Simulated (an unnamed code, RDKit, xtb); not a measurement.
**CH10N2O2Si2: which of the isomers drawn lies lowest?**

Which of a sample of isomers of CH10N2O2Si2 is the most stable in the gas at 298.15 K, and what are its properties? The sample is small against all isomers, and the most stable one of this formula need not be in it.

Plan: many cheap relaxations first (GFN2-xTB), then density-functional screening, relaxation at r2SCAN-D4/def2-SVP, vibrations (at GFN2-xTB) and a final energy. The numbers are computed, not measured.

## Step 1: Drawing up candidates

Isomers were taken from a list of plausible structures; this is a sample, not all of them. That gives 6 candidates.

| label | SMILES | spin |
| --- | --- | --- |
| c385 | N[SiH2]CN[SiH](O)O | singlet |
| c518 | N[SiH2]CO[Si@H](N)O | singlet |
| c571 | CO[Si](N)(N)O[SiH3] | singlet |
| c641 | CO[Si@H](N)O[SiH2]N | singlet |
| c874 | C[Si@@H](N)O[Si@@H](N)O | singlet |
| c924 | C[Si@@H](N)O[Si@H](N)O | singlet |

Candidates are built by distance geometry, with a force field where one applies, in up to four conformers (letters a to d).

## Step 2: First filter: tight binding

All 24 starts are relaxed the same way. One of them, c924c (taken from a list of plausible isomers, embedded by distance geometry and MMFF94), in full:

Contents of start.xyz:

```xyz
17
c924c
C      2.941733    -0.432731     0.714540
N      1.996567     2.009144    -0.649327
N     -1.914080    -1.193771    -1.111894
O      0.184347     0.038210    -0.167493
O     -1.545032    -1.150307     1.441636
Si     1.561471     0.718161     0.442885
Si    -0.702289    -1.295795     0.055124
H      3.876964     0.139488     1.130213
H      3.207881    -0.906439    -0.255497
H      2.733480    -1.180300     1.476942
H      1.196911     1.471397     1.704196
H      1.157431     2.475361    -0.889157
H      2.561900     2.682747    -0.185205
H      0.017305    -2.509853    -0.071673
H     -1.498779    -1.038001    -1.986494
H     -2.340213    -2.142141    -1.198428
H     -2.335158    -0.603055     1.347811
```

On the command line:

```sh
xtb start.xyz --gfn 2 --opt
```

What it wrote (excerpt; [...] marks lines left out):

```text
* xtb version 6.7.1
[...]
          :  # basis functions                  50          :
[...]
          :  # electrons                        44          :
[...]
          :  Hamiltonian                  GFN2-xTB          :
[...]
          :  net charge                          0          :
          :  unpaired electrons                  0          :
[...]
   *** convergence criteria satisfied after 13 iterations ***
[...]
   *** GEOMETRY OPTIMIZATION CONVERGED AFTER 20 ITERATIONS ***
[...]
   *** convergence criteria satisfied after 3 iterations ***
[...]
         ::                     SUMMARY                     ::
         :::::::::::::::::::::::::::::::::::::::::::::::::::::
         :: total energy             -24.862187506260 Eh    ::
         :: gradient norm              0.000647213019 Eh/a0 ::
         :: HOMO-LUMO gap              6.487701181401 eV    ::
         ::.................................................::
         :: SCC energy               -25.115159363169 Eh    ::
         :: -> isotropic ES            0.101838590513 Eh    ::
         :: -> anisotropic ES          0.005689256351 Eh    ::
         :: -> anisotropic XC          0.000726126132 Eh    ::
         :: -> dispersion             -0.011516222423 Eh    ::
         :: repulsion energy           0.252971856909 Eh    ::
         :: add. restraining           0.000000000000 Eh    ::
         :: total charge              -0.000000000000 e     ::
         :::::::::::::::::::::::::::::::::::::::::::::::::::::
[...]
        22        2.0000           -0.3754507             -10.2165 (HOMO)
        23                         -0.1370321              -3.7288 (LUMO)
[...]
     #   Z          covCN         q      C6AA      α(0)
     1   6          3.651    -0.207    24.963     7.176
     2   7          2.541    -0.402    30.461     8.197
     3   7          2.541    -0.404    30.525     8.205
     4   8          1.540    -0.449    21.898     6.313
     5   8          1.576    -0.490    22.721     6.432
     6  14          3.473     0.545   100.646    19.481
     7  14          3.376     0.590   106.793    20.469
     8   1          0.925     0.016     2.793     2.614
     9   1          0.925     0.035     2.522     2.484
    10   1          0.925     0.021     2.715     2.577
    11   1          0.916    -0.092     5.294     3.599
    12   1          0.861     0.158     1.350     1.820
    13   1          0.861     0.146     1.430     1.873
    14   1          0.921    -0.076     4.787     3.422
[...]
     #   Z sym  total        # sym  WBO       # sym  WBO       # sym  WBO
 ---------------------------------------------------------------------------
     1   6      3.978 --     8      1.000    10      0.996     9      0.988
                             6      0.877
     2   7      3.200 --     6      1.139    13      0.975    12      0.965
     3   7      3.197 --     7      1.126    16      0.975    15      0.969
     4   8      2.331 --     6      1.078     7      1.050
     5   8      2.148 --     7      1.135    17      0.886
     6  14      4.007 --     2      1.139     4      1.078     1      0.877
                            11      0.868
     7  14      4.223 --     5      1.135     3      1.126     4      1.050
                            14      0.869
     8   1      1.000 --     1      1.000
     9   1      0.999 --     1      0.988
    10   1      1.000 --     1      0.996
[...]
molecular dipole:
                 x           y           z       tot (Debye)
 q only:       -0.256       0.480      -0.289
   full:       -0.162       0.532      -0.376       1.707
molecular quadrupole (traceless):
[...]
          | TOTAL ENERGY              -24.862187506260 Eh   |
          | GRADIENT NORM               0.000647213019 Eh/α |
          | HOMO-LUMO GAP               6.487701181401 eV   |
           -------------------------------------------------
[...]
```

Hardware: 4 threads of Arm Neoverse V1, shared host.

## Step 3: Distinct minima at GFN2-xTB

24 of the 24 relaxations converged. 24 distinct structures remain, the lowest 22 here:

| label | start | SMILES after | spin | energy (kcal/mol) |
| --- | --- | --- | --- | --- |
| c641d | drawn | CO[Si@H](N)O[SiH2]N | singlet | 0.0 |
| c641b | drawn | CO[Si@H](N)O[SiH2]N | singlet | 1.1 |
| c641c | drawn | CO[Si@H](N)O[SiH2]N | singlet | 1.2 |
| c874d | drawn | C[Si@@H](N)O[Si@@H](N)O | singlet | 1.5 |
| c924c | drawn | C[Si@@H](N)O[Si@H](N)O | singlet | 1.6 |
| c641a | drawn | CO[Si@H](N)O[SiH2]N | singlet | 2.5 |
| c924a | drawn | C[Si@@H](N)O[Si@H](N)O | singlet | 2.7 |
| c874b | drawn | C[Si@@H](N)O[Si@@H](N)O | singlet | 2.7 |
| c874c | drawn | C[Si@@H](N)O[Si@@H](N)O | singlet | 2.7 |
| c924d | drawn | C[Si@@H](N)O[Si@H](N)O | singlet | 3.9 |
| c874a | drawn | C[Si@@H](N)O[Si@@H](N)O | singlet | 4.0 |
| c924b | drawn | C[Si@@H](N)O[Si@H](N)O | singlet | 4.2 |
| c571a | drawn | CO[Si](N)(N)O[SiH3] | singlet | 6.3 |
| c571b | drawn | CO[Si](N)(N)O[SiH3] | singlet | 6.5 |
| c571c | drawn | CO[Si](N)(N)O[SiH3] | singlet | 7.0 |
| c571d | drawn | CO[Si](N)(N)O[SiH3] | singlet | 7.2 |
| c385d | drawn | N[SiH2]CN[SiH](O)O | singlet | 35.5 |
| c385a | drawn | N[SiH2]CN[SiH](O)O | singlet | 36.0 |
| c385b | drawn | N[SiH2]CN[SiH](O)O | singlet | 36.5 |
| c385c | drawn | N[SiH2]CN[SiH](O)O | singlet | 37.6 |
| c518d | drawn | N[SiH2]CO[Si@H](N)O | singlet | 38.4 |
| c518a | drawn | N[SiH2]CO[Si@H](N)O | singlet | 39.5 |

## Step 4: Single points on the low minima

A choice of the minima (the low ones first, few conformers of a pattern, up to a cap) and the lowest that fell apart get a single point at r2SCAN-D4/def2-SVP on the tight-binding geometry, and one at HF/STO-3G for comparison. The lowest singlets are also tried as triplets at the same geometry (label ending in t). Within 30 kcal/mol but not screened, among others: c641c, c641a, c874c, c924d, c874a, c924b, c571c, c571d. The first, c641d:

Contents of input.yaml:

```yaml
crystal:
  periodic: [false, false, false]
  atoms:
    - {symbol: C, position_ang: [0.290837, 2.678581, -0.100391]}
    - {symbol: N, position_ang: [-0.583300, 0.813629, 2.684524]}
    - {symbol: N, position_ang: [2.568808, -0.121497, 0.390414]}
    - {symbol: O, position_ang: [-0.875532, 1.966365, 0.199947]}
    - {symbol: O, position_ang: [-0.090414, -0.626544, 0.510560]}
    - {symbol: Si, position_ang: [-1.030705, 0.586917, 1.029518]}
    - {symbol: Si, position_ang: [1.283629, -1.120701, -0.182075]}
    - {symbol: H, position_ang: [1.084659, 2.002092, -0.425307]}
    - {symbol: H, position_ang: [0.636189, 3.233451, 0.775730]}
    - {symbol: H, position_ang: [0.056170, 3.380955, -0.902247]}
    - {symbol: H, position_ang: [-2.395053, 0.223854, 0.692185]}
    - {symbol: H, position_ang: [-0.538485, -0.002429, 3.273156]}
    - {symbol: H, position_ang: [-1.024913, 1.568020, 3.185440]}
    - {symbol: H, position_ang: [1.230850, -0.904311, -1.627111]}
    - {symbol: H, position_ang: [1.324494, -2.536692, 0.196486]}
    - {symbol: H, position_ang: [2.544959, 0.163455, 1.357435]}
    - {symbol: H, position_ang: [3.513333, -0.335010, 0.116104]}
basis:
  gaussian: {orbitals: def2-SVP}
hamiltonian: {xc: {name: r2SCAN}, dispersion: d4}
scf: {lower_state_search: "off"}
```

On the command line:

```sh
dft run input.yaml --threads 4 --pin off --max-ram 7830MiB --events-out events.jsonl --progress --plain --runs-dir runs
```

What it wrote (excerpt; [...] marks lines left out):

```text
Warning: RAYON_NUM_THREADS=4 ignored (pool sized by the plan → 4); use --threads N
Functional definition: r2SCAN
  name "r2SCAN"
[...]
1760 factors; their error is unknown
[...]
mean field -24016.86811352 eV, -882.6036239539 hartree, gradient 1.8e-6 eV, S^2 0.000000; 0 other end points of the search recorded, 0 dependent functions left out
reference -24016.86812670 eV, -882.6036244384 hartree; 37, 37 occupied and 119, 119 virtual orbitals, 1760 factors
Total energy: -24016.98698827 eV, -882.6079925205 hartree
Checks for a lower state left out: stability, starts, cluster_reference, orbital_swaps, neighbouring_geometries, increment
```

It took 2.6 s on 4 threads of Arm Neoverse V1, shared host; peak memory 0.22 GiB.

Relative energies in kcal/mol, each column from its lowest structure that stays in one piece:

| label | SMILES | spin | GFN2-xTB | HF/STO-3G | r2SCAN-D4/def2-SVP |
| --- | --- | --- | --- | --- | --- |
| c874b | C[Si@@H](N)O[Si@@H](N)O | singlet | 2.7 | 0.0 | 0.0 |
| c924a | C[Si@@H](N)O[Si@H](N)O | singlet | 2.7 | 0.6 | 0.4 |
| c924c | C[Si@@H](N)O[Si@H](N)O | singlet | 1.6 | 1.3 | 1.3 |
| c874d | C[Si@@H](N)O[Si@@H](N)O | singlet | 1.5 | 1.3 | 1.3 |
| c571a | CO[Si](N)(N)O[SiH3] | singlet | 6.3 | 7.0 | 22.0 |
| c571b | CO[Si](N)(N)O[SiH3] | singlet | 6.5 | 7.9 | 22.6 |
| c641d | CO[Si@H](N)O[SiH2]N | singlet | 0.0 | 14.2 | 23.7 |
| c641b | CO[Si@H](N)O[SiH2]N | singlet | 1.1 | 12.5 | 25.5 |
| c874bt | C[Si@@H](N)O[Si@@H](N)O | triplet | – | – | 157.5 |

Measured from c874b, GFN2-xTB misplaces c641b by 27 kcal/mol against r2SCAN-D4/def2-SVP, so minima dropped on its energies alone could hide the lowest isomer.

## Step 5: Third filter: density-functional geometries

3 candidates are relaxed at r2SCAN-D4/def2-SVP (chosen among the lowest in one piece, one conformer a pattern). The first, c874b:

Contents of input.yaml:

```yaml
crystal:
  periodic: [false, false, false]
  atoms:
    - {symbol: C, position_ang: [-0.360744, -0.557707, -1.591579]}
    - {symbol: N, position_ang: [1.346601, -1.536446, 0.571785]}
    - {symbol: N, position_ang: [1.947165, 3.294660, 1.083251]}
    - {symbol: O, position_ang: [0.566401, 1.126423, 0.572762]}
    - {symbol: O, position_ang: [0.287557, 3.259094, -1.088085]}
    - {symbol: Si, position_ang: [0.098802, -0.396096, 0.238691]}
    - {symbol: Si, position_ang: [0.446282, 2.737443, 0.440027]}
    - {symbol: H, position_ang: [-1.074227, 0.210309, -1.873436]}
    - {symbol: H, position_ang: [-0.810375, -1.522397, -1.800026]}
    - {symbol: H, position_ang: [0.506059, -0.452222, -2.238699]}
    - {symbol: H, position_ang: [-1.001356, -0.687998, 1.156540]}
    - {symbol: H, position_ang: [2.029669, -1.752985, -0.135109]}
    - {symbol: H, position_ang: [1.783984, -1.523352, 1.478055]}
    - {symbol: H, position_ang: [-0.801908, 3.180902, 1.038905]}
    - {symbol: H, position_ang: [2.116673, 4.287100, 1.071027]}
    - {symbol: H, position_ang: [2.254731, 2.907417, 1.959715]}
    - {symbol: H, position_ang: [0.948034, 3.034002, -1.738414]}
basis:
  gaussian: {orbitals: def2-SVP}
hamiltonian: {xc: r2scan, dispersion: d4}
relax: {f_tol: 0.006}
scf: {lower_state_search: "off"}
```

On the command line:

```sh
dft run input.yaml --threads 4 --pin off --max-ram 7830MiB --events-out events.jsonl --progress --plain --runs-dir runs
```

What it wrote (excerpt; [...] marks lines left out):

```text
Warning: RAYON_NUM_THREADS=4 ignored (pool sized by the plan → 4); use --threads N
[...]
[... 2 set-up lines as earlier in the session ...]
[...]
1760 factors; their error is unknown
[...]
mean field -24017.90416994 eV, -882.6416983251 hartree, gradient 5.3e-6 eV, S^2 0.000000; 0 other end points of the search recorded, 0 dependent functions left out
[...]
reference -24017.90418308 eV, -882.6416988078 hartree; 37, 37 occupied and 119, 119 virtual orbitals, 1760 factors
relax step   1: F+E_penalty+E_count = -24018.01507822 eV  Δ(F+E_penalty+E_count) = +0.000e0 eV  max|allowed force component| = 1.130e0 eV/Å  Δτ_max = 0.0000 Å  (19 SCF iters, accepted)
[...]
relax step   6: F+E_penalty+E_count = -24018.19554549 eV  Δ(F+E_penalty+E_count) = -9.331e-3 eV  max|allowed force component| = 5.482e-2 eV/Å  Δτ_max = 0.1000 Å  (18 SCF iters, accepted)
[...]
Atom 8 at    -0.615757    -1.292719    -1.985230 Å, force     0.000237     0.001469     0.001042 eV/Å
Atom 9 at     0.869260    -0.317262    -2.130149 Å, force    -0.001538     0.000201    -0.000557 eV/Å
Atom 10 at    -1.135650    -0.646468     0.983100 Å, force     0.000191     0.000034     0.000737 eV/Å
Atom 11 at     2.056432    -1.861979     0.158364 Å, force     0.000181     0.000127     0.000100 eV/Å
Atom 12 at     1.272561    -2.020012     1.619115 Å, force    -0.000257     0.000822     0.000250 eV/Å
Atom 13 at    -0.684464     3.040867     1.464739 Å, force     0.000840    -0.001376    -0.000564 eV/Å
Atom 14 at     1.986007     4.458240     0.883170 Å, force     0.000964     0.000254     0.000732 eV/Å
Atom 15 at     2.622802     2.992017     1.371935 Å, force     0.000274     0.000487     0.001523 eV/Å
Atom 16 at     0.477162     3.079760    -1.653320 Å, force    -0.000426    -0.000850     0.001182 eV/Å
Dipole moment:     0.597036     0.026165     0.039599 e Å
Checks for a lower state left out: stability, starts, cluster_reference, orbital_swaps, neighbouring_geometries, increment
```

It took 60 s on 4 threads of Arm Neoverse V1, shared host; peak memory 0.23 GiB.

Energy change by step (eV): 0.0000, -0.1140, -0.1498, -0.1493, -0.1711, -0.1805, -0.1823, -0.1867, -0.1890, -0.1902, -0.1911, -0.1919, -0.1932, -0.1936, -0.1941, -0.1942, -0.1943, -0.1943, -0.1944, -0.1944.

After the run. Bond lengths: C1–Si6 1.866 Å, N2–Si6 1.722 Å, O4–Si6 1.678 Å, N3–Si7 1.721 Å, O4–Si7 1.652 Å, O5–Si7 1.666 Å, C1–H8 1.102 Å, C1–H9 1.101 Å, C1–H10 1.104 Å, Si6–H11 1.492 Å, N2–H12 1.016 Å, N2–H13 1.016 Å, Si7–H14 1.485 Å, N3–H15 1.015 Å, N3–H16 1.016 Å, O5–H17 0.966 Å. Some angles: C1–Si6–N2 109.4°, C1–Si6–O4 107.5°, N2–Si6–O4 112.8°, Si6–O4–Si7 140.0°, N3–Si7–O4 104.6°, N3–Si7–O5 109.5°, O4–Si7–O5 113.1°, C1–Si6–H11 113.0°, N2–Si6–H11 106.5°, O4–Si6–H11 107.7°.

## Step 6: The relaxed candidates

| label | spin | r2SCAN-D4/def2-SVP (kcal/mol) | r2SCAN-D4/def2-SVP, relaxed (kcal/mol) | time |
| --- | --- | --- | --- | --- |
| c924a | singlet | 0.4 | 0.0 | 2.1 min |
| c874b | singlet | 0.0 | 0.1 | 60 s |
| c571a | singlet | 22.0 | 19.9 | 4.3 min |

c924a: Bond lengths: C1–Si6 1.865 Å, N2–Si6 1.722 Å, O4–Si6 1.680 Å, N3–Si7 1.721 Å, O4–Si7 1.653 Å, O5–Si7 1.666 Å, C1–H8 1.101 Å, C1–H9 1.103 Å, C1–H10 1.102 Å, Si6–H11 1.493 Å, N2–H12 1.016 Å, N2–H13 1.016 Å, Si7–H14 1.485 Å, N3–H15 1.015 Å, N3–H16 1.015 Å, O5–H17 0.966 Å. Some angles: C1–Si6–N2 109.5°, C1–Si6–O4 108.4°, N2–Si6–O4 112.8°, Si6–O4–Si7 137.0°, N3–Si7–O4 105.2°, N3–Si7–O5 110.0°, O4–Si7–O5 112.4°, C1–Si6–H11 112.6°, N2–Si6–H11 106.5°, O4–Si6–H11 107.1°.

c874b: Bond lengths: C1–Si6 1.866 Å, N2–Si6 1.722 Å, O4–Si6 1.678 Å, N3–Si7 1.721 Å, O4–Si7 1.652 Å, O5–Si7 1.666 Å, C1–H8 1.102 Å, C1–H9 1.101 Å, C1–H10 1.104 Å, Si6–H11 1.492 Å, N2–H12 1.016 Å, N2–H13 1.016 Å, Si7–H14 1.485 Å, N3–H15 1.015 Å, N3–H16 1.016 Å, O5–H17 0.966 Å. Some angles: C1–Si6–N2 109.4°, C1–Si6–O4 107.5°, N2–Si6–O4 112.8°, Si6–O4–Si7 140.0°, N3–Si7–O4 104.6°, N3–Si7–O5 109.5°, O4–Si7–O5 113.1°, C1–Si6–H11 113.0°, N2–Si6–H11 106.5°, O4–Si6–H11 107.7°.

c571a: Bond lengths: C1–O4 1.408 Å, N2–Si6 1.703 Å, N3–Si6 1.711 Å, O4–Si6 1.662 Å, O5–Si6 1.671 Å, O5–Si7 1.661 Å, C1–H8 1.107 Å, C1–H9 1.106 Å, C1–H10 1.101 Å, N2–H11 1.012 Å, N2–H12 1.012 Å, N3–H13 1.014 Å, N3–H14 1.014 Å, Si7–H15 1.495 Å, Si7–H16 1.495 Å, Si7–H17 1.491 Å. Some angles: C1–O4–Si6 122.5°, N2–Si6–N3 111.1°, N2–Si6–O4 103.2°, N2–Si6–O5 114.8°, N3–Si6–O4 117.5°, N3–Si6–O5 103.4°, O4–Si6–O5 107.2°, Si6–O5–Si7 131.7°, O4–C1–H8 111.8°, O4–C1–H9 111.8°.

## Step 7: Vibrations and thermal terms

The lowest few in one piece go on as finalists. In this search the thermal terms come from GFN2-xTB at its own nearest minimum. The first, c924a:

Contents of start.xyz:

```xyz
17
c924a
C      0.412208     2.121494    -2.434006
N     -0.019159    -0.686884    -1.715167
N     -2.936293     2.431172     1.570720
O     -1.183463     1.376112    -0.159921
O     -1.982770     3.991765    -0.514909
Si    -0.759390     0.868079    -1.704089
Si    -1.579884     2.800903     0.578840
H      0.657049     1.888170    -3.481923
H      1.355039     2.154752    -1.862086
H     -0.035179     3.127629    -2.389872
H     -2.024886     0.740644    -2.486131
H      0.919167    -0.795157    -1.340250
H     -0.575977    -1.508536    -1.499539
H     -0.385838     3.359912     1.262633
H     -3.273661     3.094778     2.260991
H     -3.040773     1.477601     1.903846
H     -2.859570     3.882216    -0.905650
```

On the command line:

```sh
xtb start.xyz --gfn 2 --ohess tight
```

What it wrote (excerpt; [...] marks lines left out):

```text
* xtb version 6.7.1
[...]
          :  # basis functions                  50          :
[...]
          :  # electrons                        44          :
[...]
          :  Hamiltonian                  GFN2-xTB          :
[...]
          :  net charge                          0          :
          :  unpaired electrons                  0          :
[...]
   *** convergence criteria satisfied after 13 iterations ***
[...]
   *** GEOMETRY OPTIMIZATION CONVERGED AFTER 30 ITERATIONS ***
[...]
   *** convergence criteria satisfied after 3 iterations ***
[...]
         ::                     SUMMARY                     ::
         :::::::::::::::::::::::::::::::::::::::::::::::::::::
         :: total energy             -24.860544079767 Eh    ::
         :: gradient norm              0.000165333480 Eh/a0 ::
         :: HOMO-LUMO gap              6.549370852936 eV    ::
         ::.................................................::
         :: SCC energy               -25.113578255638 Eh    ::
         :: -> isotropic ES            0.102649226516 Eh    ::
         :: -> anisotropic ES          0.005897967455 Eh    ::
         :: -> anisotropic XC          0.003353941663 Eh    ::
         :: -> dispersion             -0.011533118897 Eh    ::
         :: repulsion energy           0.253034175871 Eh    ::
         :: add. restraining           0.000000000000 Eh    ::
         :: total charge              -0.000000000000 e     ::
         :::::::::::::::::::::::::::::::::::::::::::::::::::::
[...]
        22        2.0000           -0.3758004             -10.2261 (HOMO)
        23                         -0.1351155              -3.6767 (LUMO)
[...]
molecular dipole:
                 x           y           z       tot (Debye)
 q only:       -0.272      -0.375       0.317
   full:       -0.150      -0.306       0.578       1.704
molecular quadrupole (traceless):
[...]
          | TOTAL ENERGY              -24.860544079765 Eh   |
          | TOTAL ENTHALPY            -24.723989846253 Eh   |
          | TOTAL FREE ENERGY         -24.777333035176 Eh   |
          | GRADIENT NORM               0.000165287662 Eh/α |
[...]
```

## Step 8: Zero-point energy and free-energy terms

As xtb prints them, at 298.15 K, with its own treatment of low modes:

| label | SMILES | spin | lowest mode (cm⁻¹) | zero-point (kcal/mol) | G − E (kcal/mol) |
| --- | --- | --- | --- | --- | --- |
| c924a | C[Si@@H](N)O[Si@H](N)O | singlet | 1 | 77.1 | 52.2 |
| c874b | C[Si@@H](N)O[Si@@H](N)O | singlet | 10 | 77.1 | 53.1 |
| c571a | CO[Si](N)(N)O[SiH3] | singlet | 34 | 75.9 | 51.8 |

(Continued in part 2 of 2.)
